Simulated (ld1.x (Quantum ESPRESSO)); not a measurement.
# An ultrasoft potential for S, from input to tests

Do these settings give a usable potential? It is generated, then checked for transferability, scattering, ghosts and hardness.

Method: ld1.x (Quantum ESPRESSO) 7.5, PBEsol, scalar-relativistic.

### 1 Starting point

The settings as typed:

```
element                 : sulfur (S, Z = 16)
type                    : ultrasoft
frozen core             : [He]
valence charge          : 14
reference configuration : 2s2 2p6 3s2 3p4
partial waves           : 2s (bound): rcut 0.80, rcutus 0.90 bohr; 3s (bound): rcut 0.80, rcutus 0.90 bohr; 2p (bound): rcut 0.80, rcutus 0.95 bohr; 3p (bound): rcut 0.80, rcutus 0.95 bohr; 3d channel at 0.25 Ry: rcut 0.65, rcutus 0.85 bohr; 3d channel at 2 Ry: rcut 0.65, rcutus 0.85 bohr
local potential         : all-electron potential smoothed inside 0.65 bohr (lloc = -1)
core correction         : not asked for
augmentation charge     : PSQ, inside the norm-conserving radii
```

The outer shells as boxes (Hund's rule for the drawing; the calculation is spin-unpolarised):

```
[He] core
2s [↑↓]
2p [↑↓][↑↓][↑↓]
3s [↑↓]
3p [↑↓][↑ ][↑ ]
```

### 2 Generation

File S.in:

```
 &input
   title='S', zed=16., rel=1, dft='PBESOL', iswitch=3,
   config='[Ne] 3s2 3p4 3d-2',
   nld=3, rlderiv=1.05, eminld=-18.0, emaxld=5.0, deld=0.04
 /
 &inputp
   pseudotype=3, tm=.true., lloc=-1, rcloc=0.65,
   nlcc=.false.,
   which_augfun='PSQ', rmatch_augfun_nc=.true.,
   file_pseudopw='S.UPF', file_wfcaegen='ae.wfc', file_wfcncgen='nc.wfc', file_beta='beta', file_chi='chi', file_wfcusgen='us.wfc'
 /
6
2S  1  0   2.00   0.00  0.80  0.90  0.0
3S  2  0   2.00   0.00  0.80  0.90  0.0
2P  2  1   6.00   0.00  0.80  0.95  0.0
3P  3  1   4.00   0.00  0.80  0.95  0.0
3D  3  2  -2.00   0.25  0.65  0.85  0.0
3D  3  2  -2.00   2.00  0.65  0.85  0.0
 &test
   configts(1)='2s2 2p6 3s2 3p4'
 /
```

Launch:

```console
ld1.x < S.in > S.out
```

Output in S.out (without the banner and most projector matrices):

```text
     Program LD1 v.7.5
     --------------------------- All-electron run ----------------------------

     S
     scalar relativistic calculation

     atomic number is 16.00
     dft =PBESOL   lsd =0 sic =0 latt =0  beta=0.20 tr2=1.0E-14
     Exchange-correlation= PBESOL
                           (   1   4  10   8   0   0   0)
     mesh =1151 r(mesh) =  99.72449 a.u. xmin = -7.00 dx = 0.01250
     1 Ry =  13.60569312 eV, c = 137.03599908

     n l     nl                  e(Ry)          e(Ha)          e(eV)
     1 0     1S 1( 2.00)      -176.5249       -88.2625     -2401.7438
     2 0     2S 1( 2.00)       -15.5260        -7.7630      -211.2416
     2 1     2P 1( 6.00)       -11.4892        -5.7446      -156.3181
     3 0     3S 1( 2.00)        -1.2637        -0.6319       -17.1941
     3 1     3P 1( 4.00)        -0.5129        -0.2564        -6.9783

     final scf error:  7.7E-15 reached in  23 iterations

     Etot =    -796.812305 Ry,    -398.406152 Ha,  -10841.183695 eV

     Ekin =     799.688449 Ry,     399.844224 Ha,   10880.315627 eV
     Encl =   -1901.229872 Ry,    -950.614936 Ha,  -25867.550195 eV
     Eh   =     354.340508 Ry,     177.170254 Ha,    4821.048206 eV
     Exc  =     -49.611389 Ry,     -24.805694 Ha,    -674.997333 eV

     normalization and overlap integrals

     s(1S/1S) =  1.000000  <r> =   0.0970  <r2> =    0.0127  r(max) =   0.0633
     s(2S/2S) =  1.000000  <r> =   0.4797  <r2> =    0.2739  r(max) =   0.3877
     s(2P/2P) =  1.000000  <r> =   0.4429  <r2> =    0.2454  r(max) =   0.3254
     s(3S/3S) =  1.000000  <r> =   1.6958  <r2> =    3.3492  r(max) =   1.4048
     s(3P/3P) =  1.000000  <r> =   2.0704  <r2> =    5.1661  r(max) =   1.6119

     ------------------------ End of All-electron run ------------------------

     --------------------- Generating US pseudopotential ---------------------

      Generating local potential from pseudized AE potential:
      Matching radius rcloc =   0.6500

      Local pseudo, rcloc= 0.655 Estimated cut-off energy=    55.47 Ry
      Wfc-us  2S rcutus= 0.907  Estimated cut-off energy=    65.98 Ry
      Wfc-us  3S rcutus= 0.907  Estimated cut-off energy=   139.36 Ry
      Wfc-us  2P rcutus= 0.954  Estimated cut-off energy=    93.70 Ry
      Wfc-us  3P rcutus= 0.954  Estimated cut-off energy=    73.54 Ry
      Wfc-us  3D rcutus= 0.841  Estimated cut-off energy=   148.42 Ry
      Wfc-us  3D rcutus= 0.841  Estimated cut-off energy=   150.57 Ry

     Q pseudized with Bessel functions
     Expected ecutrho=     878.5724 due to l1=  2   l2=  2

     ------------------- End of pseudopotential generation -------------------

     [... the all-electron block is printed once more ...]


     Computing logarithmic derivative in   1.04726
     Computing logarithmic derivative in   1.04726
     Computing the partial wave expansion
     R is outside the sphere for l=    0 j= 0.00
     R is outside the sphere for l=    0 j= 0.00
     R is outside the sphere for l=    1 j= 0.00
     R is outside the sphere for l=    1 j= 0.00
     R is outside the sphere for l=    2 j= 0.00
     R is outside the sphere for l=    2 j= 0.00

     ---------------------- Testing the pseudopotential ----------------------

     S
     scalar relativistic calculation

     atomic number is 16.00   valence charge is 14.00
     dft =PBESOL   lsd =0 sic =0 latt =0  beta=0.20 tr2=1.0E-14
     mesh =1151 r(mesh) =  99.72449 xmin = -7.00 dx = 0.01250

     n l     nl             e AE (Ry)        e PS (Ry)    De AE-PS (Ry)
     1 0     2S   1( 2.00)      -15.52597      -15.52531       -0.00066
     2 1     2P   1( 6.00)      -11.48917      -11.48849       -0.00068
     2 0     3S   1( 2.00)       -1.26374       -1.26367       -0.00007
     3 1     3P   1( 4.00)       -0.51289       -0.51284       -0.00006

     eps = 7.2E-15  iter =  7

     Etot =    -796.812305 Ry,    -398.406152 Ha,  -10841.183695 eV
     Etotps =  -302.648999 Ry,    -151.324500 Ha,   -4117.749410 eV

     Ekin =      70.929041 Ry,      35.464521 Ha,     965.038767 eV
     Encl =    -622.804183 Ry,    -311.402091 Ha,   -8473.682586 eV
     Ehrt =     206.936775 Ry,     103.468387 Ha,    2815.518255 eV
     Ecxc =     -28.604363 Ry,     -14.302182 Ha,    -389.182188 eV
     Epseu=      70.893731 Ry,      35.446865 Ha,     964.558342 eV

     ---------------------- End of pseudopotential test ----------------------
```

It took 1.4 s on 1 thread of Neoverse-V2, shared host. This counts the later configuration tests of the new file too.

All-electron and pseudo partial waves u(r) = r·R(r), from the program's wave files:

| r (bohr) | 2s AE | 2s PS | 3s AE | 3s PS |
| --- | --- | --- | --- | --- |
| 0.047 | -0.7049 | 0.2406 | -0.2188 | 0.2489 |
| 0.095 | -0.4229 | 0.4771 | -0.1247 | 0.4830 |
| 0.142 | 0.1162 | 0.6912 | 0.0496 | 0.6751 |
| 0.190 | 0.6434 | 0.8843 | 0.2147 | 0.8193 |
| 0.237 | 1.0410 | 1.0424 | 0.3300 | 0.9013 |
| 0.285 | 1.3095 | 1.1677 | 0.3934 | 0.9222 |
| 0.332 | 1.4534 | 1.2527 | 0.4074 | 0.8846 |
| 0.380 | 1.5049 | 1.3007 | 0.3817 | 0.7952 |
| 0.427 | 1.4873 | 1.3113 | 0.3271 | 0.6697 |
| 0.475 | 1.4222 | 1.2883 | 0.2504 | 0.5166 |
| 0.522 | 1.3293 | 1.2374 | 0.1620 | 0.3560 |
| 0.570 | 1.2181 | 1.1625 | 0.0645 | 0.1931 |
| 0.617 | 1.1025 | 1.0730 | -0.0335 | 0.0436 |
| 0.665 | 0.9842 | 0.9717 | -0.1326 | -0.0931 |
| 0.712 | 0.8726 | 0.8689 | -0.2261 | -0.2093 |
| 0.760 | 0.7657 | 0.7654 | -0.3160 | -0.3112 |
| 0.807 | 0.6694 | 0.6698 | -0.3976 | -0.3969 |
| 0.855 | 0.5804 | 0.5805 | -0.4736 | -0.4736 |
| 0.902 | 0.5025 | 0.5025 | -0.5405 | -0.5405 |
| 0.950 | 0.4320 | 0.4320 | -0.6011 | -0.6011 |
| 0.997 | 0.3715 | 0.3715 | -0.6530 | -0.6530 |
| 1.045 | 0.3175 | 0.3175 | -0.6986 | -0.6986 |
| 1.092 | 0.2715 | 0.2715 | -0.7363 | -0.7363 |
| 1.140 | 0.2309 | 0.2309 | -0.7680 | -0.7680 |
| 1.187 | 0.1966 | 0.1966 | -0.7928 | -0.7928 |
| 1.235 | 0.1665 | 0.1665 | -0.8123 | -0.8123 |

### 3 Testing the new file in other configurations

File S.test.in:

```
 &input
   title='S', zed=16., rel=1, dft='PBESOL', iswitch=2,
   config='[Ne] 3s2 3p4 3d-2'
 /
 &test
   file_pseudo='S.UPF', nconf=8,
   configts(1)='2s2 2p6 3s2 3p4',
   configts(2)='2s2 2p6 3s2 3p3',
   configts(3)='2s2 2p6 3s2 3p2',
   configts(4)='2s2 2p6 3s2 3p1',
   configts(5)='2s2 2p6 3s2 3p0',
   configts(6)='2s2 2p5 3s2 3p4',
   configts(7)='2s2 2p6 3s2 3p3.5',
   configts(8)='2s2 2p6 3s1 3p4'
 /
```

Launch:

```console
ld1.x < S.test.in > S.test.out
```

S.test.out, the pseudopotential blocks, each with the warnings that came before it:

```text
     ---------------------- Testing the pseudopotential ----------------------

     S
     scalar relativistic calculation

     atomic number is 16.00   valence charge is 14.00
     dft =PBESOL   lsd =0 sic =0 latt =0  beta=0.20 tr2=1.0E-14
     mesh =1151 r(mesh) =  99.72449 xmin = -7.00 dx = 0.01250

     n l     nl             e AE (Ry)        e PS (Ry)    De AE-PS (Ry)
     1 0     2S   1( 2.00)      -15.52597      -15.52531       -0.00066
     2 1     2P   1( 6.00)      -11.48917      -11.48849       -0.00068
     2 0     3S   1( 2.00)       -1.26374       -1.26367       -0.00007
     3 1     3P   1( 4.00)       -0.51289       -0.51284       -0.00006

     eps = 4.0E-15  iter =  8

     Etot =    -796.812305 Ry,    -398.406152 Ha,  -10841.183695 eV
     Etotps =  -302.648998 Ry,    -151.324499 Ha,   -4117.749396 eV

     Ekin =      70.929042 Ry,      35.464521 Ha,     965.038779 eV
     Encl =    -622.804182 Ry,    -311.402091 Ha,   -8473.682579 eV
     Ehrt =     206.936774 Ry,     103.468387 Ha,    2815.518249 eV
     Ecxc =     -28.604363 Ry,     -14.302182 Ha,    -389.182187 eV
     Epseu=      70.893731 Ry,      35.446865 Ha,     964.558342 eV

     ---------------------- End of pseudopotential test ----------------------

     ---------------------- Testing the pseudopotential ----------------------

     S
     [...]
     n l     nl             e AE (Ry)        e PS (Ry)    De AE-PS (Ry)
     1 0     2S   1( 2.00)      -16.38776      -16.38607       -0.00169
     2 1     2P   1( 6.00)      -12.35285      -12.34978       -0.00307
     2 0     3S   1( 2.00)       -2.02549       -2.02540       -0.00009
     3 1     3P   1( 3.00)       -1.23152       -1.23133       -0.00019

     eps = 8.8E-16  iter = 20

     Etot =    -795.949928 Ry,    -397.974964 Ha,  -10829.450459 eV
     Etotps =  -301.786674 Ry,    -150.893337 Ha,   -4106.016872 eV
     dEtot_ae =       0.862377 Ry
     dEtot_ps =       0.862325 Ry,   Delta E=       0.000052 Ry

     [...]
     ---------------------- End of pseudopotential test ----------------------

     ---------------------- Testing the pseudopotential ----------------------

     S
     [...]
     n l     nl             e AE (Ry)        e PS (Ry)    De AE-PS (Ry)
     1 0     2S   1( 2.00)      -17.41483      -17.41221       -0.00262
     2 1     2P   1( 6.00)      -13.38357      -13.37715       -0.00642  !
     2 0     3S   1( 2.00)       -2.88994       -2.88990       -0.00004
     3 1     3P   1( 2.00)       -2.05324       -2.05278       -0.00046

     eps = 8.3E-15  iter = 23

     Etot =    -794.315237 Ry,    -397.157619 Ha,  -10807.209364 eV
     Etotps =  -300.152192 Ry,    -150.076096 Ha,   -4083.778614 eV
     dEtot_ae =       2.497067 Ry
     dEtot_ps =       2.496806 Ry,   Delta E=       0.000261 Ry

     [...]
     ---------------------- End of pseudopotential test ----------------------

     ---------------------- Testing the pseudopotential ----------------------

     S
     [...]
     n l     nl             e AE (Ry)        e PS (Ry)    De AE-PS (Ry)
     1 0     2S   1( 2.00)      -18.58643      -18.58362       -0.00281
     2 1     2P   1( 6.00)      -14.56087      -14.55064       -0.01023  !
     2 0     3S   1( 2.00)       -3.83436       -3.83456        0.00019
     3 1     3P   1( 1.00)       -2.95719       -2.95643       -0.00076

     eps = 3.1E-15  iter = 14

     Etot =    -791.816308 Ry,    -395.908154 Ha,  -10773.209701 eV
     Etotps =  -297.653730 Ry,    -148.826865 Ha,   -4049.785310 eV
     dEtot_ae =       4.995996 Ry
     dEtot_ps =       4.995268 Ry,   Delta E=       0.000728 Ry

     [...]
     ---------------------- End of pseudopotential test ----------------------

     ---------------------- Testing the pseudopotential ----------------------

     S
     [...]
     n l     nl             e AE (Ry)        e PS (Ry)    De AE-PS (Ry)
     1 0     2S   1( 2.00)      -19.88997      -19.88894       -0.00103
     2 1     2P   1( 6.00)      -15.87241      -15.85903       -0.01338  !
     2 0     3S   1( 2.00)       -4.84003       -4.84099        0.00097
     3 1     3P   1( 0.00)       -3.92563       -3.92487       -0.00076

     eps = 8.8E-15  iter = 12

     Etot =    -788.379601 Ry,    -394.189800 Ha,  -10726.450912 eV
     Etotps =  -294.217642 Ry,    -147.108821 Ha,   -4003.034950 eV
     dEtot_ae =       8.432704 Ry
     dEtot_ps =       8.431356 Ry,   Delta E=       0.001348 Ry

     [...]
     ---------------------- End of pseudopotential test ----------------------

     Warning: n=1, l=0 expected 0 nodes, found 1
     Warning: n=2, l=0 expected 1 nodes, found 2
     Warning: n=2, l=1 expected 0 nodes, found 1
     Warning: n=3, l=1 expected 1 nodes, found 0
     ---------------------- Testing the pseudopotential ----------------------

     S
     [...]
     n l     nl             e AE (Ry)        e PS (Ry)    De AE-PS (Ry)
     1 0     2S   1( 2.00)      -17.97159      -21.44605        3.47446  !
     2 1     2P   1( 5.00)      -14.07051      -17.47273        3.40223  !
     2 0     3S   1( 2.00)       -2.25395       -4.82673        2.57277  !
     3 1     3P   1( 4.00)       -1.40785       -0.44960       -0.95825  !

     eps = 7.8E-15  iter = 39

     Etot =    -784.061720 Ry,    -392.030860 Ha,  -10667.703149 eV
     Etotps =  -280.590715 Ry,    -140.295358 Ha,   -3817.631165 eV
     dEtot_ae =      12.750585 Ry
     dEtot_ps =      22.058283 Ry,   Delta E=      -9.307698 Ry

     [...]
     ---------------------- End of pseudopotential test ----------------------

     ---------------------- Testing the pseudopotential ----------------------

     S
     [...]
     n l     nl             e AE (Ry)        e PS (Ry)    De AE-PS (Ry)
     1 0     2S   1( 2.00)      -15.93430      -15.93314       -0.00116
     2 1     2P   1( 6.00)      -11.89824      -11.89651       -0.00173
     2 0     3S   1( 2.00)       -1.62982       -1.62974       -0.00008
     3 1     3P   1( 3.50)       -0.85756       -0.85745       -0.00011

     eps = 5.7E-15  iter = 10

     Etot =    -796.471035 Ry,    -398.235518 Ha,  -10836.540485 eV
     Etotps =  -302.307745 Ry,    -151.153872 Ha,   -4113.106406 eV
     dEtot_ae =       0.341270 Ry
     dEtot_ps =       0.341253 Ry,   Delta E=       0.000016 Ry

     [...]
     ---------------------- End of pseudopotential test ----------------------

     ---------------------- Testing the pseudopotential ----------------------

     S
     [...]
     n l     nl             e AE (Ry)        e PS (Ry)    De AE-PS (Ry)
     1 0     2S   1( 2.00)      -16.48963      -16.49427        0.00464
     2 1     2P   1( 6.00)      -12.45336      -12.45916        0.00580  !
     2 0     3S   1( 1.00)       -2.07407       -2.07437        0.00031
     3 1     3P   1( 4.00)       -1.27364       -1.27365        0.00001

     eps = 2.8E-15  iter = 28

     Etot =    -795.152700 Ry,    -397.576350 Ha,  -10818.603624 eV
     Etotps =  -300.989235 Ry,    -150.494617 Ha,   -4095.167161 eV
     dEtot_ae =       1.659605 Ry
     dEtot_ps =       1.659764 Ry,   Delta E=      -0.000159 Ry

     [...]
     ---------------------- End of pseudopotential test ----------------------
```

1 test gave no usable energy difference (2s2 2p5 3s2 3p4).

The tests as a table, with energies relative to 2s2 2p6 3s2 3p4.

| valence configuration | charge | ΔE all-electron (eV) | error AE − PS (meV) |
| --- | --- | --- | --- |
| 2s2 2p6 3s2 3p3 | +1 | 11.733 | +0.7 |
| 2s2 2p6 3s2 3p2 | +2 | 33.974 | +3.6 |
| 2s2 2p6 3s2 3p1 | +3 | 67.974 | +9.9 |
| 2s2 2p6 3s2 3p0 | +4 | 114.733 | +18 |
| 2s2 2p6 3s2 3p3.5 | +0.5 | 4.643 | +0.2 |
| 2s2 2p6 3s1 3p4 | +1 | 22.580 | -2.2 |

### 4 Scattering by logarithmic derivatives

Taken from the files of the generation run. The phase is arctan(r·u′/u) with u = r·R, unwrapped, with energies in Ry. A pole is an energy at which the radial function vanishes at the test radius. The pseudo phase is shifted by a multiple of π to meet the all-electron one at the reference energy. Levels narrower than the energy grid can be missing from the poles. Left out: s, where the overlap operator is not positive , so their phases aren't trusted. The last column is the largest difference on the grid between −1 and +1 Ry.

```tsv
channel	radius (bohr)	reference (Ry)	poles AE	poles PS	window around the reference with phases within 0.05 rad (Ry)	largest difference near zero (rad)
p	1.05	-0.51	-10.84	-10.84	below 4.3	0.001
d	1.05	0.25	none	none	the whole range	0.000
```

Phases (rad) along the scan:

| E (Ry) | p AE | p PS | d AE | d PS |
| --- | --- | --- | --- | --- |
| -18.00 | 1.296 | 1.296 | 1.349 | 1.349 |
| -17.04 | 1.280 | 1.279 | 1.343 | 1.343 |
| -16.08 | 1.258 | 1.258 | 1.336 | 1.336 |
| -15.12 | 1.227 | 1.226 | 1.329 | 1.329 |
| -14.16 | 1.175 | 1.173 | 1.322 | 1.322 |
| -13.20 | 1.054 | 1.052 | 1.313 | 1.313 |
| -12.24 | 0.414 | 0.411 | 1.304 | 1.304 |
| -11.28 | -1.407 | -1.407 | 1.294 | 1.294 |
| -10.32 | -1.663 | -1.664 | 1.282 | 1.282 |
| -9.36 | -1.747 | -1.748 | 1.270 | 1.270 |
| -8.40 | -1.795 | -1.796 | 1.255 | 1.255 |
| -7.44 | -1.832 | -1.833 | 1.238 | 1.238 |
| -6.48 | -1.864 | -1.865 | 1.218 | 1.218 |
| -5.52 | -1.897 | -1.898 | 1.195 | 1.195 |
| -4.56 | -1.931 | -1.932 | 1.167 | 1.167 |
| -3.60 | -1.970 | -1.971 | 1.132 | 1.132 |
| -2.64 | -2.017 | -2.017 | 1.089 | 1.089 |
| -1.68 | -2.074 | -2.074 | 1.033 | 1.033 |
| -0.72 | -2.147 | -2.147 | 0.957 | 0.957 |
| 0.24 | -2.244 | -2.245 | 0.852 | 0.852 |
| 1.20 | -2.380 | -2.381 | 0.697 | 0.698 |
| 2.16 | -2.573 | -2.580 | 0.463 | 0.463 |
| 3.12 | -2.848 | -2.868 | 0.117 | 0.117 |
| 4.08 | -3.201 | -3.244 | -0.309 | -0.310 |

### 5 Plane-wave convergence, by spherical Bessel functions

This step uses the generator's waves and projectors in a separate script. Basis: spherical Bessel functions vanishing at 20 bohr, q² up to the cutoff; potential fixed at the reference.

No cutoffs are read. The overlap operator is not positive in s (lowest eigenvalue -0.064), so the test is not defined there. The ghost test is not conclusive.

### 6 Summary of results

| quantity | value |
| --- | --- |
| cutoffs | not determined |
| bound ghosts | not determined |
| largest test error (AE − PS) | +18 meV, for 2s2 2p6 3s2 3p0 (1 test unsolved) |
| largest phase difference near zero energy, channels read | 0.001 rad |
| lowest eigenvalue of the overlap (Bessel basis) | -0.064 (s) |
| density cutoff estimated by the generator | 879 Ry |

In words: The overlap operator is not positive definite in s, so a plane-wave run would break down once the basis is large enough. By total energies transferability is good where solved: the largest error is 18 meV on 114.7 eV, for 2s2 2p6 3s2 3p0. Of the tests 1 gave no usable energy difference, which is a warning in itself. No cutoffs are read. Ghosts could not be judged. Near zero energy the phases of the channels with partial waves that could be evaluated agree within 0.001 rad. All of this concerns the isolated atom, not yet a solid.
